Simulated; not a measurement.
**BeF (charge +1): search for lower mean-field states**

Aim: a search for lower mean-field states, for BeF (charge +1), run from a script.

All numbers are computed with the Python package of the program. Level of theory: B3LYP/cc-pVDZ.

## (1) The structure

Bond lengths: Be1–F2 1.675 Å.

The script holds or builds the structure itself.

## (2) Script

Input file bef_states.py:

```python
"""Does a wider search find a lower mean-field state of BeF(+)?"""

import dft as az
from ase import Atoms
import numpy as np

atoms = Atoms(["Be", "F"], positions=[
    [0.0, 0.0, 0.0],
    [0.0, 0.0, 1.675],
])
geometry = az.Crystal.molecule_from_ase(atoms)
symbols = [site.symbol for site in geometry.cartesian_sites]

start = np.array([site.position_ang for site in geometry.cartesian_sites])
for factor in [1.0, 1.25, 1.6]:
    xyz = (start - start.mean(axis=0)) * factor
    scaled = az.Crystal.molecule()
    for symbol, place in zip(symbols, xyz):
        scaled = scaled.atom(symbol, place.tolist())
    calc = scaled.calculation()
    calc = calc.basis(gaussian="cc-pVDZ")
    calc = calc.functional("B3LYP")
    calc = calc.charge(1).spin("collinear")
    for search in ("off", "standard"):
        try:
            rep = calc.scf(lower_state_search=search).run(threads=1).report
        except az.DftError as error:
            print(f"x{factor} search {search}: {type(error).__name__}")
            continue
        state = rep["mean_field"]["state"]
        print(f"all distances x{factor}, search {search:8s} E = {rep['free_energy_ev']:.5f} eV  <S^2> = {abs(state['spin_squared']):.3f}  other states met: {len(rep['mean_field']['others'])}")
```

## (3) What the engine is handed

The engine receives this input (first run):

```yaml
crystal:
  periodic: [false, false, false]
  atoms:
    - { symbol: Be, position_ang: [0.0, 0.0, -0.8375] }
    - { symbol: F, position_ang: [0.0, 0.0, 0.8375] }
basis:
  gaussian:
    orbitals: cc-pVDZ
hamiltonian:
  xc: b3lyp
magnetization:
  spin_polarized: true
total_charge: 1.0
scf:
  lower_state_search: "off"
```

## (4) Running it

The run is started by

```sh
$ python bef_states.py
```

The log of the run:

```text
all distances x1.0, search off      E = -3108.24079 eV  <S^2> = 0.000  other states met: 0
all distances x1.0, search standard E = -3108.24079 eV  <S^2> = 0.000  other states met: 0
all distances x1.25, search off      E = -3105.66627 eV  <S^2> = 0.000  other states met: 0
all distances x1.25, search standard E = -3105.66627 eV  <S^2> = 0.000  other states met: 2
all distances x1.6, search off      E = -3104.14093 eV  <S^2> = 0.917  other states met: 0
all distances x1.6, search standard E = -3104.14093 eV  <S^2> = 0.917  other states met: 12
```

It took 7 s on 1 thread of Arm Neoverse V1, shared host; peak memory 0.16 GiB.

## (5) Inputs of later runs

The engine's inputs for some of the other runs:

Run 2, against run 1:

```diff
@@ -15 +15 @@
-  lower_state_search: "off"
+  lower_state_search: standard
```

Run 4, against run 1:

```diff
@@ -4,2 +4,2 @@
-    - { symbol: Be, position_ang: [0.0, 0.0, -0.8375] }
-    - { symbol: F, position_ang: [0.0, 0.0, 0.8375] }
+    - { symbol: Be, position_ang: [0.0, 0.0, -1.046875] }
+    - { symbol: F, position_ang: [0.0, 0.0, 1.046875] }
@@ -15 +15 @@
-  lower_state_search: "off"
+  lower_state_search: standard
```

Run 6, against run 1:

```diff
@@ -4,2 +4,2 @@
-    - { symbol: Be, position_ang: [0.0, 0.0, -0.8375] }
-    - { symbol: F, position_ang: [0.0, 0.0, 0.8375] }
+    - { symbol: Be, position_ang: [0.0, 0.0, -1.34] }
+    - { symbol: F, position_ang: [0.0, 0.0, 1.34] }
@@ -15 +15 @@
-  lower_state_search: "off"
+  lower_state_search: standard
```

## (6) The runs side by side

From the records of these 6 runs:

```csv
run,search,energy from run 2 (eV),<S²>,SCF cycles,CPU time (s)
1,off,0.0000,0.00,17,0.26
2,standard,0.0000,0.00,16,0.39
3,off,2.5745,0.00,18,0.26
4,standard,2.5745,0.00,29,0.78
5,off,4.0999,0.92,35,1.9
6,standard,4.0999,0.92,107,2.9
```

## (7) Summary of results

| quantity | value |
| --- | --- |
| lower state found by the search | none |
| runs compared | 6 |

**Reading.** The search finds no state below that of the single start. All 6 runs converged, in 16 to 107 cycles. The count of other states can hold repeated and symmetry-equivalent ends of the search; scaling all distances is a test, and for more than two atoms no physical path. The expectation value of S² is noticeably off S(S+1) in at least one run, so that state is spin-contaminated. b3lyp holds the VWN-RPA fit, as in Gaussian; the form of ORCA and Turbomole is b3lyp5. The spin state was assumed, and another may lie lower.
